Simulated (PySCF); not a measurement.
# C22H10N2: the cost of one run

Programs: PySCF 2.14.0, with routines of our own; each step states its level. All values are computed. Atoms count from 0.

## 1. The starting structure

34 atoms, charge 0, multiplicity 1; geometry from: GFN2-xTB.

## 2. NMR shifts: GIAO PBE/pcseg-1

The job: settings as JSON, then the geometry in Å.

```
{"job": {"kind": "nmr", "basis": "pcseg-1", "pop": false, "xc": "PBE"}, "charge": 0, "multiplicity": 1}
N      7.293269     1.448694     0.056096
C      6.347661     0.799352     0.047205
C      5.187480    -0.005179     0.036391
C      5.324428    -1.397104     0.016553
C      4.209669    -2.215096     0.004904
C      2.950833    -1.628898     0.013791
C      2.815079    -0.213056     0.034423
C      3.923477     0.601212     0.045351
C      1.391942     0.082178     0.039072
C      0.713774     1.257251     0.056520
C     -0.706385     1.202657     0.055850
C     -1.392313    -0.080779     0.036688
C     -0.714130    -1.255849     0.019225
C      0.705909    -1.201200     0.020203
C      1.640532    -2.210170     0.005222
C     -2.815584     0.214291     0.040758
C     -3.923815    -0.600137     0.028696
C     -5.187950     0.005950     0.037501
C     -6.347917    -0.798883     0.025589
N     -7.293287    -1.448405     0.015986
C     -5.325064     1.397854     0.058054
C     -4.210554     2.216089     0.070521
C     -2.951500     1.630141     0.061922
C     -1.641138     2.211423     0.071075
H      6.316958    -1.822525     0.010204
H      4.320605    -3.288652    -0.010796
H      3.842856     1.678285     0.060523
H      1.217719     2.212724     0.070870
H     -1.218264    -2.211230     0.005014
H      1.439767    -3.266115    -0.010383
H     -3.842797    -1.677188     0.012997
H     -6.317653     1.823032     0.064017
H     -4.321550     3.289659     0.086824
H     -1.440126     3.267426     0.086905
```

Level: GIAO PBE/pcseg-1 NMR shielding, non-relativistic, gas phase.

Started as:

```console
> OMP_NUM_THREADS=1 python large_run.py task.json out
```

This one command runs all jobs of the session in turn.

**Question.** How long does this first job take on 1 thread of Intel Xeon 6975P-C, shared host, and how much memory does it need?

About 34 s, with a peak of 0.59 GiB.
